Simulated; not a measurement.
# HoAl3Br: what a guessed cell relaxes into

Aim: relax a trial structure of HoAl3Br and see where it ends.

Method: DFT PBE, scalar-relativistic, plane waves, PAW; 4f electrons in the core of a trivalent norm-conserving potential.

### 1 The starting structure

Symmetry: Cmmm, No. 65, orthorhombic system. The conventional cell has a = 6.034 Å, b = 6.685 Å, c = 4.250 Å, α = 90.00°, β = 90.00°, γ = 90.00°. Ho (site symmetry mmm) is surrounded by 6 Al at 2.13 to 2.25 Å. Al (site symmetry mmm) has 2 Ho at 2.13 Å and 2 Br at 3.02 Å in its first shell of neighbours. Al (site symmetry 2/m) has 2 Ho at 2.25 Å and 6 Al at 3.02 to 3.10 Å and 4 Br at 3.10 Å in its first shell of neighbours. Br (site symmetry mmm) is surrounded by 12 Al at 3.02 to 3.34 Å.

As a file:

```xyz
5
Lattice="3.0170 -3.3424 0.0000 3.0170 3.3424 0.0000 0.0000 0.0000 4.2501" Properties=species:S:1:pos:R:3 pbc="T T T"
Ho    0.0000    0.0000    0.0000
Al    0.0000    0.0000    2.1250
Al    1.5085    1.6712    0.0000
Al    1.5085   -1.6712    0.0000
Br    3.0170    0.0000    2.1250
```

A structure generator made this guess: species swapped into a database cell of NaIO3 (Cmmm, No. 65), with Ho on the Na sites, Br on the I sites and Al on the O sites. Its size is a rough estimate.

### 2 A first look at the guess

input.yaml

```yaml
crystal:
  lattice:
    - [3.01703838, -3.34235376, 0.0]
    - [3.01703838, 3.34235376, 0.0]
    - [0.0, 0.0, 4.25008904]
  atoms:
    - { symbol: Ho, position: [0.0, 0.0, 0.0] }
    - { symbol: Al, position: [0.0, 0.0, 0.5] }
    - { symbol: Al, position: [0.0, 0.5, 0.0] }
    - { symbol: Al, position: [0.5, 0.0, 0.0] }
    - { symbol: Br, position: [0.5, 0.5, 0.5] }
basis:
  ecutwfc: 690
kpoints:
  mp_grid: { grid: [4, 4, 4] }
hamiltonian:
  xc: pbe
  pseudopotentials:
    kind: paw
    paw: { Ho: "pseudopotentials/pbe/nc/lanthanide_3plus/Ho.nc.paw" }
scf:
  occupations: { method: gaussian, width: 0.1 }
  lower_state_search: "off"
output:
  forces: true
  stress: true
  eigenvalues: true
```

On the command line:

```bash
dft run input.yaml --threads 1 --pin off --max-ram 2560MiB --backend cpu --events-out ev --progress --plain --runs-dir out
```

The program printed, cut to the lines that bear on the results:

```text
[...]
SCF converged after 9 iterations
Free energy (F): -5583.282730 eV
[...]
E sigma→0 (E₀):  -5583.271226 eV
Entropy (-TS):   -0.023008 eV (-4.602 meV/atom)
Fermi energy:    10.183475 eV
[...]
--- Forces (eV/Å), atoms counted from 1 ---
  atom   1  Ho     0.00000000    -0.00000000     0.00000000
  atom   2  Al     0.00000000     0.00000000     0.00000000
  atom   3  Al    -0.00000000     0.00000000     0.00000000
  atom   4  Al    -0.00000000    -0.00000000     0.00000000
  atom   5  Br     0.00000000    -0.00000000     0.00000000
[...]
--- Stress (GPa, compression-positive) ---
       36.922729       0.000000      -0.000000
        0.000000      57.614451      -0.000000
       -0.000000      -0.000000      61.145874
  P = ⅓ Tr σ = 51.8944 GPa (518.944 kbar)
--- Band table (eV; the first three rows and the last of 21) ---
  k-point 0: bands = ["-37.2576", "-13.1789", "-12.8309", "-12.8218", "-6.3222", "3.3624", "4.9880", "5.4464", "5.5102", "6.1373", "6.2728", "10.4386", "10.4772", "10.5273", "11.9167", "13.1193", "13.5027", "13.7296", "14.1568"]
[...]
```

Run time: 12 s. Hardware: 1 thread of Intel Xeon at 2.50GHz (Skylake/Cascade Lake), shared host; peak memory 0.39 GiB.

The probe gives pressure 51.9 GPa, largest force 0.00 eV/Å, gap on this mesh none (metal). A cheap, loose relaxation comes first.

### 3 Rough relaxation on the coarse mesh

Changes to input.yaml since step 2:

```diff
@@ -27 +27,6 @@
   eigenvalues: true
+relax:
+  adjacent_minimum: "off"
+  f_tol: 0.04
+  max_steps: 70
+  cell: { stress_tol: 0.4 }
```

On the command line:

```bash
dft run input.yaml --threads 1 --pin off --max-ram 2560MiB --backend cpu --events-out ev --progress --plain --runs-dir out
```

The program printed:

```text
Warning: RAYON_NUM_THREADS=1 ignored (pool sized by the plan → 1); use --threads N
Ho: read from a norm-conserving record beside PAW files; such a site has no one-centre terms, and under a hybrid no exact exchange with its core (scaled_semilocal), whatever hamiltonian.pseudopotentials.frozen_core_exchange says
Engine: dft, x86_64-unknown-linux-gnu
Pseudopotentials: kind: paw
Pseudopotential: Ho, nc, valence charge 11, recommended cutoff 680.284656 eV (normal), <dir>
Pseudopotential: Al, paw, valence charge 3, recommended cutoff 420 eV (normal), Al.paw
Pseudopotential: Br, paw, valence charge 7, recommended cutoff 420 eV (normal), Br.paw
Functional definition: PBE
  parameter kappa = 0.804
  parameter beta = 0.06672455060314922
  exchange = pbe_x(kappa = kappa, mu = beta*pi^2/3)
  correlation = pbe_c(beta = beta)
Crystal: 5 atoms, lattice volume = 85.716 Å³
Basis set: ecut = 690 eV, 3557 PW (Γ), exchange–correlation on 80×80×80 points (8 copies of the dense FFT grid, shifted against one another)
Bands: 19, of which v1, the nominal top of the filled ones, is band 14 counted from 1 (13 counted from 0)
Symmetry: 8 space group operations
Space group: Cmmm (ITA 65), of the structure as read, at distance tolerance 4.4e-5 Å
k-points: 21 of 64
Non-local potential: Ho, projectors of the file, l = 0: 2, l = 1: 2, l = 2: 2, l = 3: 1
Non-local potential: Al, projectors of the file, l = 0: 2, l = 1: 2, l = 2: 1
Non-local potential: Br, projectors of the file, l = 0: 2, l = 1: 2, l = 2: 2
PAW form: soft (Blöchl's): semilocal exchange-correlation on the pseudo side does not see the compensation charge
PAW one-centre angular grid: Al, 110 points (default); XC on 64 Gauss nodes
PAW one-centre angular grid: Br, 110 points (default); XC on 64 Gauss nodes
Initial density: superposition of atomic densities (chi_scale 0.1, normalization cell, long waves kept (reshape's long-wave potential 0.00 eV rms))
Initial wavefunctions: pseudopotential atomic-orbital guess
Functional: x = pbe(κ = 0.804, μ = 0.2195149727645171), c = pbe(β = 0.06672455060314922)
SCF iter   1: F=—  HF=-5603.256559 eV  |F-HF|=—  |Δ(HF+E_count)|=         —  Δρ=1.92e-1  dr2=1.16e2  ethr=3.10e-3  ⟨swp⟩=8.7  Hψ=2738  notcnv=0
preconditioner: auto → Kerker (q_TF=auto, 2.250 Å⁻¹)  [metal: Δε(μ)=0.083 eV  Ē_g=7.065 eV  σ=0.100 eV  W_gap=0.43  n_scr=18 (ndim 8)  ℏωp=17.5 eV  f_vac=0.000  D(μ)=2.04/eV (n_scr^D=16)]
SCF iter   2: F=—  HF=-5584.584344 eV  |F-HF|=—  |Δ(HF+E_count)|=    1.87e1  Δρ=4.70e-2  dr2=5.45e0  ethr=3.10e-3  ⟨swp⟩=4.1  Hψ=1245  notcnv=0  defer=19
SCF iter   3: F=—  HF=-5583.424996 eV  |F-HF|=—  |Δ(HF+E_count)|=    1.16e0  Δρ=1.92e-2  dr2=4.85e-1  ethr=3.10e-3  ⟨swp⟩=3.7  Hψ=865  notcnv=0  defer=12
SCF iter   4: F=—  HF=-5583.288966 eV  |F-HF|=—  |Δ(HF+E_count)|=   1.36e-1  Δρ=5.59e-3  dr2=4.62e-2  ethr=1.80e-3  ⟨swp⟩=2.1  Hψ=749  notcnv=0  defer=11
SCF iter   5: F=—  HF=-5583.282500 eV  |F-HF|=—  |Δ(HF+E_count)|=   6.47e-3  Δρ=2.28e-3  dr2=4.87e-3  ethr=1.71e-4  ⟨swp⟩=2.4  Hψ=614  notcnv=0  defer=10
SCF iter   6: F=—  HF=-5583.282702 eV  |F-HF|=—  |Δ(HF+E_count)|=   2.02e-4  Δρ=5.28e-4  dr2=4.34e-4  ethr=1.80e-5  ⟨swp⟩=2.3  Hψ=655  notcnv=0  defer=10
SCF iter   7: F=—  HF=-5583.282712 eV  |F-HF|=—  |Δ(HF+E_count)|=   1.01e-5  Δρ=1.61e-4  dr2=2.66e-5  ethr=1.61e-6  ⟨swp⟩=2.5  Hψ=559  notcnv=0  defer=10
SCF iter   8: F=—  HF=-5583.282730 eV  |F-HF|=—  |Δ(HF+E_count)|=   1.75e-5  Δρ=1.99e-5  dr2=3.10e-7  ethr=9.86e-8  ⟨swp⟩=2.2  Hψ=575  notcnv=0  defer=10
SCF iter   9: F=-5583.282730 eV  HF=-5583.282730 eV  |F-HF|=7.99e-9  |Δ(HF+E_count)|=   1.91e-7  Δρ=4.81e-6  dr2=2.54e-8  ethr=3.70e-10  ⟨swp⟩=11.1  Hψ=2781  notcnv=0
SCF 1 converged in 9 iterations: F = -5583.282730 eV  dr2 = 2.54e-8
relax step   1: F+E_penalty+E_count = -5583.28272992 eV  Δ(F+E_penalty+E_count) = +0.000e0 eV  max|allowed force component| = 1.696e-30 eV/Å  Δτ_max = 0.0000 Å  P = +51.894 GPa  Ω = 85.716 Å³  (9 SCF iters, dr2 threshold 1.00e-7 eV, accepted)
Crystal: 5 atoms, lattice volume = 96.859 Å³
Basis set: ecut = 690 eV, 3961 PW (Γ), exchange–correlation on 80×80×80 points (8 copies of the dense FFT grid, shifted against one another)
Initial density: handed on by an earlier stage of this run
Initial wavefunctions: those handed on with the density
SCF iter   1: F=—  HF=-5586.977523 eV  |F-HF|=—  |Δ(HF+E_count)|=         —  Δρ=2.81e-2  dr2=2.73e0  ethr=3.10e-3  ⟨swp⟩=7.2  Hψ=2241  notcnv=0
preconditioner: auto → Kerker (q_TF=auto, 2.205 Å⁻¹)  [metal: Δε(μ)=0.066 eV  Ē_g=5.492 eV  σ=0.100 eV  W_gap=0.36  n_scr=18 (ndim 8)  ℏωp=15.6 eV  f_vac=0.000  D(μ)=4.28/eV (n_scr^D=32)]
SCF iter   2: F=—  HF=-5586.489686 eV  |F-HF|=—  |Δ(HF+E_count)|=   4.88e-1  Δρ=1.04e-2  dr2=3.81e-1  ethr=3.10e-3  ⟨swp⟩=3.0  Hψ=732  notcnv=0  defer=8
SCF iter   3: F=—  HF=-5586.409565 eV  |F-HF|=—  |Δ(HF+E_count)|=   8.01e-2  Δρ=3.96e-3  dr2=2.29e-2  ethr=1.41e-3  ⟨swp⟩=2.1  Hψ=545  notcnv=0  defer=10
SCF iter   4: F=—  HF=-5586.407014 eV  |F-HF|=—  |Δ(HF+E_count)|=   2.55e-3  Δρ=1.15e-3  dr2=1.60e-3  ethr=8.47e-5  ⟨swp⟩=2.4  Hψ=695  notcnv=0  defer=10
SCF iter   5: F=—  HF=-5586.407119 eV  |F-HF|=—  |Δ(HF+E_count)|=   1.05e-4  Δρ=3.05e-4  dr2=9.53e-5  ethr=5.92e-6  ⟨swp⟩=2.5  Hψ=663  notcnv=0  defer=10
SCF iter   6: F=—  HF=-5586.407168 eV  |F-HF|=—  |Δ(HF+E_count)|=   4.96e-5  Δρ=6.72e-5  dr2=4.83e-6  ethr=3.53e-7  ⟨swp⟩=2.6  Hψ=598  notcnv=0  defer=10
SCF iter   7: F=-5586.407171 eV  HF=-5586.407171 eV  |F-HF|=1.30e-7  |Δ(HF+E_count)|=   2.59e-6  Δρ=1.62e-5  dr2=3.26e-7  ethr=1.85e-9  ⟨swp⟩=9.8  Hψ=2270  notcnv=0
SCF 2 converged in 7 iterations: F = -5586.407171 eV  dr2 = 3.26e-7
relax step   2: F+E_penalty+E_count = -5586.40717119 eV  Δ(F+E_penalty+E_count) = -3.124e0 eV  max|allowed force component| = 1.278e-30 eV/Å  Δτ_max = 0.0000 Å  P = +34.857 GPa  Ω = 96.859 Å³  energy of the carried Pulay correction = -3.014e-4 eV  (7 SCF iters, dr2 threshold 5.00e-7 eV, accepted)
Crystal: 5 atoms, lattice volume = 108.496 Å³
Basis set: ecut = 690 eV, 4469 PW (Γ), exchange–correlation on 80×80×80 points (8 copies of the dense FFT grid, shifted against one another)
SCF iter   1: F=—  HF=-5589.055719 eV  |F-HF|=—  |Δ(HF+E_count)|=         —  Δρ=2.19e-2  dr2=2.00e0  ethr=3.10e-3  ⟨swp⟩=7.3  Hψ=2180  notcnv=0
preconditioner: auto → Kerker (q_TF=auto, 2.164 Å⁻¹)  [metal: Δε(μ)=0.033 eV  Ē_g=5.152 eV  σ=0.100 eV  W_gap=0.18  n_scr=18 (ndim 8)  ℏωp=14.7 eV  f_vac=0.000  D(μ)=5.80/eV (n_scr^D=64)]
SCF iter   2: F=—  HF=-5588.690726 eV  |F-HF|=—  |Δ(HF+E_count)|=   3.65e-1  Δρ=8.51e-3  dr2=3.33e-1  ethr=3.10e-3  ⟨swp⟩=2.4  Hψ=646  notcnv=0  defer=3
SCF iter   3: F=—  HF=-5588.630547 eV  |F-HF|=—  |Δ(HF+E_count)|=   6.02e-2  Δρ=4.20e-3  dr2=1.73e-2  ethr=1.23e-3  ⟨swp⟩=2.4  Hψ=659  notcnv=0  defer=7
SCF iter   4: F=—  HF=-5588.630976 eV  |F-HF|=—  |Δ(HF+E_count)|=   4.29e-4  Δρ=1.63e-3  dr2=1.12e-2  ethr=6.42e-5  ⟨swp⟩=2.5  Hψ=774  notcnv=0  defer=7
SCF iter   5: F=—  HF=-5588.629201 eV  |F-HF|=—  |Δ(HF+E_count)|=   1.78e-3  Δρ=2.64e-4  dr2=1.32e-4  ethr=4.15e-5  ⟨swp⟩=2.1  Hψ=442  notcnv=0  defer=7
SCF iter   6: F=—  HF=-5588.629264 eV  |F-HF|=—  |Δ(HF+E_count)|=   6.35e-5  Δρ=1.01e-4  dr2=1.74e-5  ethr=4.90e-7  ⟨swp⟩=2.5  Hψ=636  notcnv=0  defer=7
SCF iter   7: F=—  HF=-5588.629265 eV  |F-HF|=—  |Δ(HF+E_count)|=   1.32e-6  Δρ=2.04e-5  dr2=6.31e-7  ethr=6.46e-8  ⟨swp⟩=2.4  Hψ=596  notcnv=0  defer=7
SCF iter   8: F=-5588.629266 eV  HF=-5588.629266 eV  |F-HF|=1.03e-8  |Δ(HF+E_count)|=   3.72e-7  Δρ=4.40e-6  dr2=3.72e-8  ethr=1.85e-9  ⟨swp⟩=9.0  Hψ=2183  notcnv=0
SCF 3 converged in 8 iterations: F = -5588.629266 eV  dr2 = 3.72e-8
relax step   3: F+E_penalty+E_count = -5588.62926572 eV  Δ(F+E_penalty+E_count) = -2.222e0 eV  max|allowed force component| = 1.124e-30 eV/Å  Δτ_max = 0.0000 Å  P = +23.256 GPa  Ω = 108.496 Å³  energy of the carried Pulay correction = -5.799e-4 eV  (8 SCF iters, dr2 threshold 5.00e-7 eV, accepted)
[... from here on, the SCF cycles and remarks between the steps are left out ...]
relax step   4: F+E_penalty+E_count = -5590.09776052 eV  Δ(F+E_penalty+E_count) = -1.468e0 eV  max|allowed force component| = 5.107e-30 eV/Å  Δτ_max = 0.0000 Å  P = +15.994 GPa  Ω = 119.098 Å³  energy of the carried Pulay correction = -8.077e-4 eV  (7 SCF iters, dr2 threshold 5.00e-7 eV, accepted)
relax step   5: F+E_penalty+E_count = -5591.13527997 eV  Δ(F+E_penalty+E_count) = -1.038e0 eV  max|allowed force component| = 2.751e-30 eV/Å  Δτ_max = 0.0000 Å  P = +11.051 GPa  Ω = 128.909 Å³  energy of the carried Pulay correction = -1.000e-3 eV  (7 SCF iters, dr2 threshold 5.00e-7 eV, accepted)
relax step   6: F+E_penalty+E_count = -5591.91198836 eV  Δ(F+E_penalty+E_count) = -7.767e-1 eV  max|allowed force component| = 2.643e-30 eV/Å  Δτ_max = 0.0000 Å  P = +7.459 GPa  Ω = 137.822 Å³  energy of the carried Pulay correction = -1.162e-3 eV  (7 SCF iters, dr2 threshold 5.00e-7 eV, accepted)
relax step   7: F+E_penalty+E_count = -5592.47629541 eV  Δ(F+E_penalty+E_count) = -5.643e-1 eV  max|allowed force component| = 2.002e-29 eV/Å  Δτ_max = 0.0000 Å  P = +5.974 GPa  Ω = 140.175 Å³  energy of the carried Pulay correction = -1.208e-3 eV  (6 SCF iters, dr2 threshold 5.00e-7 eV, accepted)
relax step   8: F+E_penalty+E_count = -5592.98411196 eV  Δ(F+E_penalty+E_count) = -5.078e-1 eV  max|allowed force component| = 5.009e-30 eV/Å  Δτ_max = 0.0000 Å  P = +4.004 GPa  Ω = 145.180 Å³  energy of the carried Pulay correction = -1.296e-3 eV  (6 SCF iters, dr2 threshold 5.00e-7 eV, accepted)
relax step   9: F+E_penalty+E_count = -5593.37860728 eV  Δ(F+E_penalty+E_count) = -3.945e-1 eV  max|allowed force component| = 1.302e-30 eV/Å  Δτ_max = 0.0000 Å  P = +2.465 GPa  Ω = 149.374 Å³  energy of the carried Pulay correction = -1.368e-3 eV  (6 SCF iters, dr2 threshold 5.00e-7 eV, accepted)
relax step  10: F+E_penalty+E_count = -5593.68704545 eV  Δ(F+E_penalty+E_count) = -3.084e-1 eV  max|allowed force component| = 2.036e-29 eV/Å  Δτ_max = 0.0000 Å  P = +1.586 GPa  Ω = 151.695 Å³  energy of the carried Pulay correction = -1.410e-3 eV  (6 SCF iters, dr2 threshold 5.00e-7 eV, accepted)
relax step  11: F+E_penalty+E_count = -5593.91347202 eV  Δ(F+E_penalty+E_count) = -2.264e-1 eV  max|allowed force component| = 9.782e-30 eV/Å  Δτ_max = 0.0000 Å  P = +1.200 GPa  Ω = 152.568 Å³  energy of the carried Pulay correction = -1.431e-3 eV  (7 SCF iters, dr2 threshold 5.00e-7 eV, accepted)
relax step  12: F+E_penalty+E_count = -5594.00263102 eV  Δ(F+E_penalty+E_count) = -8.916e-2 eV  max|allowed force component| = 7.987e-31 eV/Å  Δτ_max = 0.0000 Å  P = +0.520 GPa  Ω = 155.328 Å³  energy of the carried Pulay correction = -1.478e-3 eV  (7 SCF iters, dr2 threshold 5.00e-7 eV, accepted)
relax step  13: F+E_penalty+E_count = -5594.01387890 eV  Δ(F+E_penalty+E_count) = -1.125e-2 eV  max|allowed force component| = 2.431e-30 eV/Å  Δτ_max = 0.0000 Å  P = -0.078 GPa  Ω = 158.044 Å³  energy of the carried Pulay correction = -1.521e-3 eV  (6 SCF iters, dr2 threshold 5.00e-7 eV, accepted)
relax step  14: F+E_penalty+E_count = -5594.59456113 eV  Δ(F+E_penalty+E_count) = -5.807e-1 eV  max|allowed force component| = 1.335e-30 eV/Å  Δτ_max = 0.0000 Å  P = +1.799 GPa  Ω = 158.044 Å³  stress off target by 3.47e0 GPa  SCF on the basis re-selected at this cell (its energy is not comparable with the rows above)  (7 SCF iters)
relax step  15: F+E_penalty+E_count = -5594.69533543 eV  Δ(F+E_penalty+E_count) = -1.008e-1 eV  max|allowed force component| = 1.318e-30 eV/Å  Δτ_max = 0.0000 Å  P = +0.791 GPa  Ω = 164.807 Å³  energy of the carried Pulay correction = -1.237e-4 eV  (6 SCF iters, dr2 threshold 5.00e-7 eV, accepted)
relax step  16: F+E_penalty+E_count = -5594.71849742 eV  Δ(F+E_penalty+E_count) = -2.316e-2 eV  max|allowed force component| = 6.114e-31 eV/Å  Δτ_max = 0.0000 Å  P = -0.127 GPa  Ω = 171.890 Å³  energy of the carried Pulay correction = -3.319e-4 eV  (5 SCF iters, dr2 threshold 5.00e-7 eV, accepted)
Basis set: ecut = 690 eV, 7049 PW (Γ), exchange–correlation on 108×108×108 points (8 copies of the dense FFT grid, shifted against one another)
iter 1 solved again at ethr=2.03e-7 eV; its pass at ethr=3.10e-3 eV (dr2=5.49e-5 eV) is discarded
SCF iter   1: F=—  HF=-5594.719163 eV  |F-HF|=—  |Δ(HF+E_count)|=         —  Δρ=7.26e-5  dr2=1.04e-6  ethr=2.03e-7  ⟨swp⟩=4.0  Hψ=3833  notcnv=0
preconditioner: auto → LDOS  [insulator: Δε(μ)=0.107 eV  Ē_g=4.561 eV  σ=0.100 eV  W_gap=0.52  n_scr=20 (ndim 8)  ℏωp=11.7 eV  f_vac=0.018  D(μ)=3.55/eV (n_scr^D=20)  ε∞_Penn≈7.6  β→1.0]
SCF iter   2: F=—  HF=-5594.719213 eV  |F-HF|=—  |Δ(HF+E_count)|=   5.01e-5  Δρ=6.34e-6  dr2=4.48e-8  ethr=3.86e-9  ⟨swp⟩=2.0  Hψ=653  notcnv=0
SCF iter   3: F=—  HF=-5594.719213 eV  |F-HF|=—  |Δ(HF+E_count)|=   3.49e-8  Δρ=1.32e-6  dr2=5.49e-9  ethr=1.19e-11  ⟨swp⟩=8.8  Hψ=2460  notcnv=0
SCF iter   4: F=-5594.719213 eV  HF=-5594.719213 eV  |F-HF|=5.18e-11  |Δ(HF+E_count)|=  6.58e-10  Δρ=4.05e-7  dr2=3.68e-10  ethr=1.19e-11  ⟨swp⟩=5.0  Hψ=1564  notcnv=0
SCF 17 converged in 4 iterations: F = -5594.719213 eV  dr2 = 3.68e-10
relax step  17: F+E_penalty+E_count = -5594.71921270 eV  Δ(F+E_penalty+E_count) = -7.153e-4 eV  max|allowed force component| = 1.028e-29 eV/Å  Δτ_max = 0.0000 Å  P = -0.120 GPa  Ω = 171.890 Å³  stress off target by 3.72e-1 GPa  SCF on the basis re-selected at this cell (its energy is not comparable with the rows above)  (4 SCF iters)
basis re-selected at this cell: Δ(F+E_penalty+E_count) = -7.153e-4 eV, ΔP = +0.008 GPa vs the last step (what re-selecting the basis moved, of the pressure what is left beyond the Pulay correction that the steps carried, after the strain that the cell walked since its last selection, with what the two solves' SCF thresholds leave and, on support functions, any second-order correction that the steps lacked; it is no measure of the basis error at this ecutwfc). The dense FFT grid was sized anew with the basis: this SCF ran on 54×54×54 points, the steps before it on 54×54×50, so part of this shift can come from that change (see relax.cell in the input reference). This SCF's stress stands 3.72e-1 GPa from its target on what of the cell is left free (relax.cell.stress_tol is 4.00e-1 GPa) and its largest allowed force component is 1.03e-29 eV/Å (relax.f_tol is 4.00e-2 eV/Å): within both
SCF converged after 4 iterations
Free energy (F): -5594.719213 eV
Harris-Foulkes:  -5594.719213 eV  (|F-HF|=5.18e-11)
Internal energy: -5594.701481 eV  (E = F + TS)
E sigma→0 (E₀):  -5594.710347 eV
Entropy (-TS):   -0.017732 eV (-3.546 meV/atom)
Fermi energy:    3.508304 eV
--- Per-component energies (eV) ---
  E_band       = -232.879067
  E_kinetic    = 484.848879
  E_local      = -1268.876140  (includes V_loc(G=0)·N_el)
  E_nonlocal   = 118.608676
  E_hartree    = 419.517469
  E_xc         = -677.417605
  E_vxc        = -383.705121  (∫ρ·V_xc dr)
  E_paw        = -3648.754333  (= ΣΔE_a)
  E_vpaw       = -22.790575  (= ΣTr[D̂ρ^β])
  E_aug_tail   = -0.000001  (compensation charges beyond the density's cutoff)
  E_ewald      = -1022.628426
  E_smearing   = -0.017732  (= −TS)
  E_closure    = -0.000000  (closes the sum)
  Σ components = -5594.719213   (vs F -5594.719213, Δ=0.00e0)
--- Forces (eV/Å), atoms counted from 1 ---
  atom   1  Ho    -0.00000000     0.00000000     0.00000000
  atom   2  Al     0.00000000    -0.00000000     0.00000000
  atom   3  Al    -0.00000000     0.00000000     0.00000000
  atom   4  Al     0.00000000    -0.00000000     0.00000000
  atom   5  Br     0.00000000     0.00000000     0.00000000
  max |Σ_I F_I| component: 1.17e-29 eV/Å
--- Stress (GPa, compression-positive) ---
        0.036007      -0.000000      -0.000000
       -0.000000      -0.371642       0.000000
       -0.000000       0.000000      -0.024048
  P = ⅓ Tr σ = -0.1199 GPa (-1.199 kbar)
--- Band table (eV; the first three rows and the last of 21) ---
  k-point 0: bands = ["-46.0525", "-21.0475", "-20.7828", "-20.7559", "-11.9751", "-2.9450", "-1.5240", "-0.2849", "-0.2140", "0.1307", "2.1481", "2.2561", "3.5380", "3.6818", "4.1234", "4.7218", "5.0780", "6.1154", "6.1823"]
  k-point 1: bands = ["-46.0524", "-21.0475", "-20.7843", "-20.7559", "-11.9701", "-2.9581", "-1.5483", "-0.2016", "-0.1195", "0.1580", "2.1842", "2.3027", "3.2854", "3.3794", "4.3478", "4.4898", "4.6710", "5.3700", "6.2889"]
  k-point 2: bands = ["-46.0524", "-21.0474", "-20.7858", "-20.7558", "-11.9652", "-2.9728", "-1.5722", "-0.1765", "0.0776", "0.1864", "2.2218", "2.3556", "3.1138", "3.2326", "3.6292", "4.0829", "4.8896", "5.9909", "5.9943"]
  k-point 20: bands = ["-46.0524", "-21.0478", "-20.7858", "-20.7582", "-11.9625", "-2.3232", "-1.5893", "-0.8513", "-0.1723", "0.2657", "1.2047", "2.7065", "2.9279", "2.9628", "3.3726", "4.1448", "5.7414", "6.3565", "6.6118"]
--- Relaxed structure (15 steps of the walk, 15 accepted, 2 SCFs on fresh bases) ---
  F+E_penalty+E_count = -5594.71921270 eV   max|allowed force component| = 1.028e-29 eV/Å   (the final SCF, on the basis selected at the relaxed cell)
  cell:  # Å, volume = 171.8902 Å³
    - [2.6211191269663545, -5.571289375146675, -4.246460248887267e-17]
    - [2.6211191269663545, 5.571289375146675, -4.2464602488872705e-17]
    - [-5.981970359485932e-17, -2.5062161539386965e-32, 5.8854347747874165]
  atoms:
    - { symbol: Ho, position: [1.0930894620387533e-34, 1.0512807828462511e-35, -2.433913781541887e-38] }
    - { symbol: Al, position: [7.703719777548943e-34, 0.0, 0.49999999999999994] }
    - { symbol: Al, position: [-2.7755575615628914e-17, 0.5, 0.0] }
    - { symbol: Al, position: [0.5, -2.7755575615628914e-17, 0.0] }
    - { symbol: Br, position: [0.49999999999999994, 0.49999999999999994, 0.49999999999999994] }
```

Run time: 3.4 min. Hardware: 1 thread of Intel Xeon at 2.50GHz (Skylake/Cascade Lake), shared host; peak memory 0.55 GiB.

Relaxation path:

| step | energy from step 1 (eV/cell) | largest force component (eV/Å) | pressure (GPa) | volume (Å³) |
| --- | --- | --- | --- | --- |
| 1 | 0.0000 | 0.0000 | 51.89 | 85.72 |
| 2 | -3.1244 | 0.0000 | 34.86 | 96.86 |
| 3 | -5.3465 | 0.0000 | 23.26 | 108.50 |
| 4 | -6.8150 | 0.0000 | 15.99 | 119.10 |
| 5 | -7.8526 | 0.0000 | 11.05 | 128.91 |
| 6 | -8.6293 | 0.0000 | 7.46 | 137.82 |
| 7 | -9.1936 | 0.0000 | 5.97 | 140.18 |
| 8 | -9.7014 | 0.0000 | 4.00 | 145.18 |
| 9 | -10.0959 | 0.0000 | 2.47 | 149.37 |
| 10 | -10.4043 | 0.0000 | 1.59 | 151.69 |
| 11 | -10.6307 | 0.0000 | 1.20 | 152.57 |
| 12 | -10.7199 | 0.0000 | 0.52 | 155.33 |
| 13 | -10.7311 | 0.0000 | -0.08 | 158.04 |
| 14 | -11.3118 | 0.0000 | 1.80 | 158.04 |
| 15 | -11.4126 | 0.0000 | 0.79 | 164.81 |
| 16 | -11.4358 | 0.0000 | -0.13 | 171.89 |
| 17 | -11.4365 | 0.0000 | -0.12 | 171.89 |

Step 1 is the start. Steps 14, 17 each repeat the geometry before them on a plane-wave basis chosen anew, so the energy can jump there without any move.

Lengths and angles in the start's conventional setting:

|  | before | after | change |
| --- | --- | --- | --- |
| a (Å) | 6.034 | 5.242 | -13.1 % |
| b (Å) | 6.685 | 11.143 | +66.7 % |
| c (Å) | 4.250 | 5.885 | +38.5 % |
| volume (Å³/atom) | 17.14 | 34.38 | +100.5 % |
| shortest distance (Å) | 2.125 | 2.621 | +23.3 % |
| space group (0.01 Å) | Cmmm | Cmmm | same |

The run keeps the 8 symmetry operations of the start, so it could not have lowered the symmetry.

(Part 1 of 2 ends here.)
